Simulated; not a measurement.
Task: a single point in a Gaussian basis of C2H6AsFO, SMILES COC(F)[AsH2], with the DFT code, driven from Python. Give the script and its output. Settings: r2SCAN, 6-31G* basis, multiplicity 1.

```xyz
11

C    -1.7171   -0.3079    0.0581
O    -0.4927   -0.6998    0.4587
C     0.4323    0.3082    0.1728
F     0.3911    1.3740    1.0660
As    2.2663   -0.4628    0.4080
H    -2.5065   -1.0304    0.3065
H    -1.7761   -0.1195   -1.0527
H    -2.0292    0.6888    0.5622
H     0.3981    0.6938   -0.8196
H     2.9454    0.7669   -0.2536
H     2.1538   -1.2682   -0.8857
```

Script `c2h6asfo.py`:
```python
# -*- coding: utf-8 -*-
"""Single point of C2H6AsFO in a Gaussian basis."""

import sys

import dft as az
import numpy as np

geometry_ang = [
    ("C", (-1.7171, -0.3079, 0.0581)),
    ("O", (-0.4927, -0.6998, 0.4587)),
    ("C", (0.4323, 0.3082, 0.1728)),
    ("F", (0.3911, 1.374, 1.066)),
    ("As", (2.2663, -0.4628, 0.408)),
    ("H", (-2.5065, -1.0304, 0.3065)),
    ("H", (-1.7761, -0.1195, -1.0527)),
    ("H", (-2.0292, 0.6888, 0.5622)),
    ("H", (0.3981, 0.6938, -0.8196)),
    ("H", (2.9454, 0.7669, -0.2536)),
    ("H", (2.1538, -1.2682, -0.8857)),
]
mol = az.Crystal.molecule()
for symbol, xyz in geometry_ang:
    mol = mol.atom(symbol, xyz)

job = (
    mol.calculation()
    .basis(gaussian="6-31G*")
    .functional("r2scan")
    .scf(lower_state_search="standard")
    .forces()
)
try:
    summary = job.run(threads=1, backend="cpu").report
except az.DftError as error:
    sys.exit(f"{type(error).__name__}: {error}")

for key in ("converged", "free_energy_ev", "reference_energy_ev", "n_frozen", "n_occupied", "n_virtual"):
    print(f"{key:22s} {summary[key]}")

state = summary["mean_field"]["state"]
print(f"mean field: {state['energy']['hartree']:.7f} Ha, <S^2> = {abs(state['spin_squared']):.4f}, stability: {state.get('stability', {}).get('kind')}")

symbols = [site.symbol for site in mol.cartesian_sites]
forces = np.array(summary["forces_ev_ang"])
print("largest force", round(float(np.linalg.norm(forces, axis=1).max()), 4), "eV/A, rms", round(float(np.sqrt((forces ** 2).mean())), 4))

charges = summary["charge_distribution"]
print("dipole moment", round(4.803205 * float(np.linalg.norm(charges["dipole_moment_e_ang"])), 3), "D")
print("Mulliken:", [(s, round(q, 3)) for s, q in zip(symbols, charges["mulliken_charges_e"])])
```

```console
$ python c2h6asfo.py
converged              True
free_energy_ev         -67763.94041732248
reference_energy_ev    -67763.94041732248
n_frozen               0
n_occupied             [34, 34]
n_virtual              [73, 73]
mean field: -2490.2788783 Ha, <S^2> = 0.0000, stability: minimum
largest force 4.5698 eV/A, rms 1.0912
dipole moment 2.321 D
Mulliken: [('C', -0.287), ('O', -0.415), ('C', 0.307), ('F', -0.301), ('As', -0.037), ('H', 0.193), ('H', 0.146), ('H', 0.155), ('H', 0.164), ('H', 0.034), ('H', 0.041)]
```

These settings explore the input space; basis and method may be short of convergence. The geometry is a force-field or estimated start, not a minimum of this method, and the basis set is short of its limit. Hardware and time: 7.2 s on 1 thread of Arm Neoverse V2, with other jobs on the host, peak memory 0.24 GiB.

(A comment or docstring line of the script was reworded after the run, the code is as it ran; lines on the test bed's own set-up are left out of the output.)
